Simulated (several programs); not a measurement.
# Many methods on one cell: NiOS (Janus 2H monolayer)

NiOS as a Janus 2H monolayer, relaxed with r2SCAN in the unnamed code, was computed with several methods. In-plane lattice: a = 3.414 Å, b = 3.414 Å, γ = 120.0°; thickness between the outer nuclei 1.69 Å. Ni has 3 O at 2.14 Å and 3 S at 2.15 Å; O has 1 S at 1.69 Å and 3 Ni at 2.14 Å; S has 1 O at 1.69 Å and 3 Ni at 2.15 Å. The calculation is spin-unpolarised, and the structure need not be a phase that has been made.

```yaml
crystal:
  lattice:
    - [3.41441, 0.00000, 0.00000]
    - [-1.70721, 2.95697, 0.00000]
    - [0.00000, 0.00000, 29.09659]
  atoms:
    - { symbol: Ni, position: [0.33333, 0.66667, 0.30940] }
    - { symbol: O, position: [0.66667, 0.33333, 0.33837] }
    - { symbol: S, position: [0.66667, 0.33333, 0.28017] }
```
Periodic in the plane only; c spans the vacuum.

Gaps and times are for a single point on this cell. Times are rough, from shared hosts (Arm Neoverse V2; Intel Xeon Platinum 8488C), and each method has its own mesh and cell size. PM6 (MOPAC), PM7 (MOPAC), GFN1-xTB (tblite), GFN2-xTB (tblite) treat a cluster of cells at its zone centre, which samples few k points: where these miss a band edge, the gap comes out too large for that reason alone. Gaps from k meshes are read at a limited set of points (mesh, symmetry points, PBE's band edges), so each method's own least gap may be somewhat smaller. xTB and the PM methods were fitted mostly to molecules, and can miss a solid's gap by electronvolts. Minimal bases can be far off for gaps. Times are withheld (a dash), since they come from other jobs, hosts and meshes; the meshes of hybrids and Hartree-Fock don't converge their gaps to the digits shown. The open d shell was run without spin, which may not be the ground state of these methods, hybrids least of all. GLLB-SC's gap includes the derivative discontinuity. d marks a direct gap, i an indirect one (no mark: not told apart), a dash a value that wasn't computed or didn't pass its checks.

```tsv
method	kind	gap (eV)	atoms computed	processor time
GFN1-xTB (tblite)	tight binding	0	cluster	–
GFN2-xTB (tblite)	tight binding	0	cluster	–
PM6 (MOPAC)	semi-empirical	6.00	cluster	–
PM7 (MOPAC)	semi-empirical	4.62	cluster	–
light PBE (260 eV, its own mesh)	light plane-wave	0.32 i	3	3.4 s
PBE/single zeta (GPAW)	small basis	0.41 i	3	–
PBE	semilocal	0.42 i	3	–
LDA	semilocal	0.43 i	3	–
r2SCAN	semilocal	0.30 i	3	–
GLLB-SC (GPAW)	model potential	0.11	3	–
PBE0	hybrid	0.83 i	3	–
HSE06	hybrid	0.28 i	3	–
r2SCAN0	hybrid	0.75 i	3	–
```
